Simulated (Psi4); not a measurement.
**SiCNCl2 (SMILES N#C[Si](Cl)Cl), step by step**

Aim: a series of 9 runs (U-r2SCAN-D4/def2-SVP) of CCl2NSi. 

Program for the calculation: Psi4 1.11.

### Step 1. Starting point

SiCNCl2: 5 atoms, total charge 0, spin state doublet. As SMILES, `N#C[Si](Cl)Cl`. The shape is that of a PBE0-D4/def2-TZVP optimisation.

Bond lengths: N1–C2 1.153 Å, C2–Si3 1.837 Å, Si3–Cl4 2.030 Å, Si3–Cl5 2.030 Å. Angles: N1–C2–Si3 173.8°, C2–Si3–Cl4 108.0°, C2–Si3–Cl5 108.0°, Cl4–Si3–Cl5 112.0°.

### Step 2. The energy at U-r2SCAN-D4/def2-SVP (density fitting) (run 1)

Input file calc.inp:

```
memory 1600 MB

molecule {
  0 2
  N      2.27069491    -2.49689513     2.82230597
  C      1.28463582    -1.34359527     1.25780171
  Si    -0.03741658     0.34411913    -1.47360843
  Cl    -3.69044615    -0.75078819    -1.88575770
  Cl     0.26664036     4.10788665    -0.79897621
  units bohr
  symmetry c1
}

set {
  basis     def2-SVP
  reference uks
}

E, wfn = energy("r2scan-d4", return_wfn=True)
```

Command:

```sh
psi4 -i calc.inp -o calc.out -n 1
```

calc.out (excerpt; [...] marks lines left out):

```text
[...]
  Running in c1 symmetry.
[...]
  Nuclear repulsion =  295.386725426403871
[...]
  Multiplicity = 2
[...]
  Nalpha       = 31
  Nbeta        = 30
[...]
    Number of basis functions: 82
[...]
   @DF-UKS iter   1: -1301.98742940051079   -6.28861e-02   7.16545e-03 DIIS/ADIIS
[...]
   @DF-UKS iter  11: -1302.20715879806062   -1.86039e-08   6.55855e-07 DIIS
[...]
   @S^2 Observed:                7.531250403E-01
[...]
    Orbital Energies [Eh]
    ---------------------
    Alpha Occupied:
       1A   -101.207533     2A   -101.207465     3A    -65.938855
       4A    -14.204218     5A    -10.095671     6A     -9.408450
       7A     -9.408428     8A     -7.157132     9A     -7.157127
      10A     -7.150496    11A     -7.150492    12A     -7.149853
      13A     -7.149850    14A     -5.322811    15A     -3.669122
      16A     -3.668732    17A     -3.666986    18A     -0.886811
      19A     -0.845092    20A     -0.820687    21A     -0.581734
      22A     -0.461817    23A     -0.427707    24A     -0.385348
      25A     -0.359661    26A     -0.356490    27A     -0.351295
      28A     -0.338091    29A     -0.335237    30A     -0.328153
      31A     -0.242952
[...]
  @DF-UKS Final Energy: -1302.20715879806062
   => Energetics <=
    Nuclear Repulsion Energy =            295.3867254264038706
    One-Electron Energy =               -2383.6734203770201930
    Two-Electron Energy =                 875.6652585812180405
    DFT Exchange-Correlation Energy =     -89.5841425796549942
    Empirical Dispersion Energy =          -0.0015798490072142
    VV10 Nonlocal Energy =                  0.0000000000000000
    Total Energy =                      -1302.2071587980606182
[...]
 Multipole Moments:
 ------------------------------------------------------------------------------------
     Multipole            Electronic (a.u.)      Nuclear  (a.u.)        Total (a.u.)
 ------------------------------------------------------------------------------------
 L = 1.  Multiply by 2.5417464519 to convert [e a0] to [Debye]
 Dipole X            :         -1.3574721            1.0854580           -0.2720141
 Dipole Y            :          1.4394809           -1.0308961            0.4085848
 Dipole Z            :         -1.4924690            0.6563652           -0.8361038
 Magnitude           :                                                    0.9695374
[...]
```

Wall time 21 s (1 thread of AMD EPYC 7R43 (Zen 3), shared host); peak memory 0.69 GiB.

### Step 3. The distorted shape: the energy at U-r2SCAN-D4/def2-SVP (density fitting) (run 2)

Input file calc.inp:

```
memory 1600 MB

molecule mol {
  0 2
  N      2.07235871    -2.24370206     2.41253775
  C      1.08629961    -1.09040221     0.84803350
  Si    -0.03741658     0.34411913    -1.47360843
  Cl    -3.69044615    -0.75078819    -1.88575770
  Cl     0.26664036     4.10788665    -0.79897621
  units bohr
  symmetry c1
}

set {
  basis     def2-SVP
  reference uks
}

set reference uhf
set stability_analysis follow
set max_attempts 5
energy("scf")
set reference uks
set stability_analysis none
set guess read
set guess_mix false

energy("r2scan-d4")
```

Command:

```sh
psi4 calc.inp calc.out -n 1
```

calc.out (excerpt; [...] marks lines left out):

```text
[...]
  Running in c1 symmetry.
[...]
  Nuclear repulsion =  305.803953911103520
[...]
  Multiplicity = 2
[...]
  Nalpha       = 31
  Nbeta        = 30
[...]
    Number of basis functions: 82
[...]
   @DF-UHF iter   1: -1299.66277264161840   -2.98996e-01   4.56819e-03 ADIIS/DIIS
[...]
   @DF-UKS iter  10: -1302.16084283688883   -1.44325e-08   4.34485e-07 DIIS
[...]
   @S^2 Observed:                7.554965347E-01
[...]
    Orbital Energies [Eh]
    ---------------------
    Alpha Occupied:
       1A   -101.199791     2A   -101.199721     3A    -65.908450
       4A    -14.223237     5A    -10.087097     6A     -9.400822
       7A     -9.400799     8A     -7.149301     9A     -7.149298
      10A     -7.142888    11A     -7.142885    12A     -7.142299
      13A     -7.142297    14A     -5.303672    15A     -3.649096
      16A     -3.648774    17A     -3.648167    18A     -0.905938
      19A     -0.839326    20A     -0.813591    21A     -0.625811
      22A     -0.457317    23A     -0.428859    24A     -0.400168
      25A     -0.369084    26A     -0.366551    27A     -0.356130
      28A     -0.336541    29A     -0.332940    30A     -0.322545
      31A     -0.233771
[...]
  @DF-UKS Final Energy: -1302.16084283688883
   => Energetics <=
    Nuclear Repulsion Energy =            305.8039539111035197
    One-Electron Energy =               -2404.5570861419628272
    Two-Electron Energy =                 886.2901742316291802
    DFT Exchange-Correlation Energy =     -89.6962697309580221
    Empirical Dispersion Energy =          -0.0016151067009435
    VV10 Nonlocal Energy =                  0.0000000000000000
    Total Energy =                      -1302.1608428368888326
[...]
 Multipole Moments:
 ------------------------------------------------------------------------------------
     Multipole            Electronic (a.u.)      Nuclear  (a.u.)        Total (a.u.)
 ------------------------------------------------------------------------------------
 L = 1.  Multiply by 2.5417464519 to convert [e a0] to [Debye]
 Dipole X            :         -1.1545424            1.0458562           -0.1086862
 Dipole Y            :          1.2057969           -0.9803410            0.2254559
 Dipole Z            :         -1.1866486            0.5745467           -0.6121019
 Magnitude           :                                                    0.6612956
[...]
```

Wall time 29 s (1 thread of AMD EPYC 7R43 (Zen 3), shared host); peak memory 0.7 GiB.

Runs 3 to 5 aren't shown in full; the table further down has their settings and results.

### Step 4. The distorted shape: a single-point energy at U-r2SCAN-D4/def2-SVP (density fitting) (run 6)

Input file input.in:

```
memory 1.6 GB

molecule {
  0 2
  N      1.761271    -2.035769     2.649802
  C      1.239471    -1.425469     1.821902
  Si    -0.019800     0.182100    -0.779800
  Cl    -1.952900    -0.397300    -0.997900
  Cl     0.141100     2.173800    -0.422800
  symmetry c1
}

set reference uks

set reference uhf
set stability_analysis follow
set max_attempts 5
energy("scf/def2-SVP")
set reference uks
set stability_analysis none
set guess read
set guess_mix false

result, w = energy("r2scan-d4/def2-SVP", return_wfn=True)
print_variables()
```

Command:

```sh
psi4 input.in input.out -n 1
```

input.out (excerpt; [...] marks lines left out):

```text
[...]
  Running in c1 symmetry.
[...]
  Nuclear repulsion =  261.598759658449865
[...]
  Multiplicity = 2
[...]
  Nalpha       = 31
  Nbeta        = 30
[...]
    Number of basis functions: 82
[...]
   @DF-UHF iter   1: -1299.56790401839612   -1.06271e+00   5.30283e-03 DIIS/ADIIS
[...]
   @DF-UKS iter  15: -1302.09283742545290   -4.01110e-08   9.78202e-07 DIIS
[...]
   @S^2 Observed:                7.990283979E-01
[...]
    Orbital Energies [Eh]
    ---------------------
    Alpha Occupied:
       1A   -101.227779     2A   -101.227734     3A    -65.952570
       4A    -14.166598     5A    -10.086671     6A     -9.429163
       7A     -9.429151     8A     -7.177026     9A     -7.177021
      10A     -7.171864    11A     -7.171856    12A     -7.170380
      13A     -7.170372    14A     -5.336361    15A     -3.683417
      16A     -3.681011    17A     -3.679268    18A     -0.863025
      19A     -0.851826    20A     -0.839393    21A     -0.528954
      22A     -0.441271    23A     -0.398809    24A     -0.392243
      25A     -0.382953    26A     -0.361576    27A     -0.349325
      28A     -0.309303    29A     -0.307434    30A     -0.305952
      31A     -0.278336
[...]
  @DF-UKS Final Energy: -1302.09283742545290
   => Energetics <=
    Nuclear Repulsion Energy =            261.5987596584498647
    One-Electron Energy =               -2315.8198450380787108
    Two-Electron Energy =                 841.5554539658930935
    DFT Exchange-Correlation Energy =     -89.4258669442517942
    Empirical Dispersion Energy =          -0.0013390674654559
    VV10 Nonlocal Energy =                  0.0000000000000000
    Total Energy =                      -1302.0928374254528990
[...]
 Multipole Moments:
 ------------------------------------------------------------------------------------
     Multipole            Electronic (a.u.)      Nuclear  (a.u.)        Total (a.u.)
 ------------------------------------------------------------------------------------
 L = 1.  Multiply by 2.5417464519 to convert [e a0] to [Debye]
 Dipole X            :         -2.1945766            1.2966341           -0.8979425
 Dipole Y            :          2.4198141           -1.3004808            1.1193332
 Dipole Z            :         -2.8272563            1.0926632           -1.7345931
 Magnitude           :                                                    2.2512265
[...]
```

Wall time 32 s (1 thread of AMD EPYC 7R43 (Zen 3), shared host); peak memory 0.64 GiB.

Runs 7 to 8 aren't shown in full; the table further down has their settings and results.

### Step 5. The distorted shape: a single-point energy at U-r2SCAN-D4/def2-SVP (density fitting) (run 9)

Input file calc.inp:

```
memory 1600 mb

molecule {
  0 2
  N      2.600811    -3.107514     4.384322
  C      2.079011    -2.497214     3.556422
  Si    -0.019800     0.182100    -0.779800
  Cl    -1.952900    -0.397300    -0.997900
  Cl     0.141100     2.173800    -0.422800
  symmetry c1
}

set {
  basis def2-SVP
  reference uks
}

set reference uhf
set stability_analysis follow
set max_attempts 5
energy('scf')
set reference uks
set stability_analysis none
set guess read
set guess_mix false

energy_value, wavefunction = energy('r2scan-d4', return_wfn=True)
print_variables()
```

Command:

```sh
psi4 -n 1 calc.inp calc.out
```

calc.out (excerpt; [...] marks lines left out):

```text
[...]
  Running in c1 symmetry.
[...]
  Nuclear repulsion =  238.107370503931747
[...]
  Multiplicity = 2
[...]
  Nalpha       = 31
  Nbeta        = 30
[...]
    Number of basis functions: 82
[...]
   @DF-UHF iter   1: -1299.46712668638838   -9.85863e-01   5.36574e-03 DIIS/ADIIS
[...]
   @DF-UKS iter  22: -1302.07191396233134   -1.83202e-08   3.45760e-07 DIIS
[...]
   @S^2 Observed:                7.598570641E-01
[...]
    Orbital Energies [Eh]
    ---------------------
    Alpha Occupied:
       1A   -101.204567     2A   -101.204533     3A    -65.909488
       4A    -14.206327     5A    -10.129907     6A     -9.406657
       7A     -9.406649     8A     -7.153627     9A     -7.153621
      10A     -7.149811    11A     -7.149806    12A     -7.147879
      13A     -7.147870    14A     -5.296430    15A     -3.643379
      16A     -3.641090    17A     -3.637777    18A     -0.890567
      19A     -0.841595    20A     -0.818265    21A     -0.504865
      22A     -0.434394    23A     -0.419029    24A     -0.371275
      25A     -0.369751    26A     -0.343760    27A     -0.343684
      28A     -0.341934    29A     -0.341928    30A     -0.330518
      31A     -0.253787
[...]
  @DF-UKS Final Energy: -1302.07191396233134
   => Energetics <=
    Nuclear Repulsion Energy =            238.1073705039317474
    One-Electron Energy =               -2269.5369946486434856
    Two-Electron Energy =                 818.8004368780568711
    DFT Exchange-Correlation Energy =     -89.4417967153150357
    Empirical Dispersion Energy =          -0.0009299803611175
    VV10 Nonlocal Energy =                  0.0000000000000000
    Total Energy =                      -1302.0719139623313367
[...]
 Multipole Moments:
 ------------------------------------------------------------------------------------
     Multipole            Electronic (a.u.)      Nuclear  (a.u.)        Total (a.u.)
 ------------------------------------------------------------------------------------
 L = 1.  Multiply by 2.5417464519 to convert [e a0] to [Debye]
 Dipole X            :         -2.2487086            1.6134109           -0.6352977
 Dipole Y            :          2.4759176           -1.7048736            0.7710439
 Dipole Z            :         -2.8809236            1.7471354           -1.1337882
 Magnitude           :                                                    1.5111544
[...]
```

Run time: 43 s. Hardware: 1 thread of AMD EPYC 7R43 (Zen 3), shared host; peak memory 0.57 GiB.

### Step 6. All runs side by side

| run | start | level shift | partner | energy (Eh) | dipole moment (D) | HOMO energy (eV) | LUMO energy (eV) | wall time |
| --- | --- | --- | --- | --- | --- | --- | --- | --- |
| 1 | – | – | base | -1302.207159 | 2.46 | -6.61 | -4.26 | 21 s |
| 2 | stable UHF solution | – | C2–Si3 1.56 Å | -1302.160843 | 1.68 | -6.36 | -4.19 | 29 s |
| 3 | stable UHF solution | – | C2–Si3 2.11 Å | -1302.190904 | 3.55 | -6.91 | -4.56 | 24 s |
| 4 | stable UHF solution | – | C2–Si3 2.39 Å | -1302.160770 | 4.71 | -7.16 | -5.03 | 28 s |
| 5 | stable UHF solution | – | C2–Si3 2.76 Å | -1302.124207 | 5.77 | -7.36 | -5.63 | 26 s |
| 6 | stable UHF solution | – | C2–Si3 3.31 Å | -1302.092837 | 5.72 | -7.51 | -6.12 | 32 s |
| 7 | stable UHF solution | – | C2–Si3 4.04 Å | not converged | – | – | – | 16 s |
| 8 | stable UHF solution | 0.3 | C2–Si3 4.04 Å | -1302.077922 | 4.77 | -7.10 | – | 56 s |
| 9 | stable UHF solution | – | C2–Si3 5.51 Å | -1302.071914 | 3.84 | -6.77 | -6.69 | 43 s |

### Step 7. What came out

| quantity | value |
| --- | --- |
| distorted shape, run 9: total energy | -1302.07191 Eh |
| distorted shape, run 9: dipole moment | 3.84 D |
| distorted shape, run 9: HOMO energy (highest over α and β) | -6.77 eV |
| distorted shape, run 9: LUMO energy (lowest over α and β) | -6.69 eV |
| distorted shape, run 9: dispersion energy | -2.44 kJ/mol |
| distorted shape, run 9: ⟨S²⟩ | 0.760 |
| energy change with the C2–Si3 bond stretched from 1.837 to 2.389 Å | 1.262 eV |
| energy change with the C2–Si3 bond stretched from 1.837 to 2.756 Å | 2.257 eV |
| energy change with the C2–Si3 bond stretched from 1.837 to 3.307 Å | 3.111 eV |
| energy change with the C2–Si3 bond stretched from 1.837 to 4.042 Å | 3.517 eV |
| energy change with the C2–Si3 bond stretched from 1.837 to 2.113 Å | 0.442 eV |
| energy change with the C2–Si3 bond stretched from 1.837 to 5.512 Å | 3.680 eV |
| energy change with the C2–Si3 bond shortened from 1.837 to 1.562 Å | 1.260 eV |

In words: With the C2–Si3 bond stretched from 1.837 to 2.389 Å the energy rises by 1.26 eV (29 kcal/mol). The first shape isn't relaxed at this level, so the change isn't measured from a minimum. With the C2–Si3 bond stretched from 1.837 to 2.756 Å the energy rises by 2.26 eV (218 kJ/mol). With the C2–Si3 bond stretched from 1.837 to 3.307 Å the energy rises by 3.11 eV (300 kJ/mol). With the C2–Si3 bond stretched from 1.837 to 4.042 Å the energy rises by 3.52 eV (339 kJ/mol). With the C2–Si3 bond stretched from 1.837 to 2.113 Å the energy rises by 0.44 eV (10.2 kcal/mol). With the C2–Si3 bond stretched from 1.837 to 5.512 Å the energy rises by 3.68 eV (85 kcal/mol). The lowest energy is that of run 1; the highest lies 3.680 eV above it. All runs together took 4.6 min, the longest 56 s. 1 of the 9 runs did not end normally.
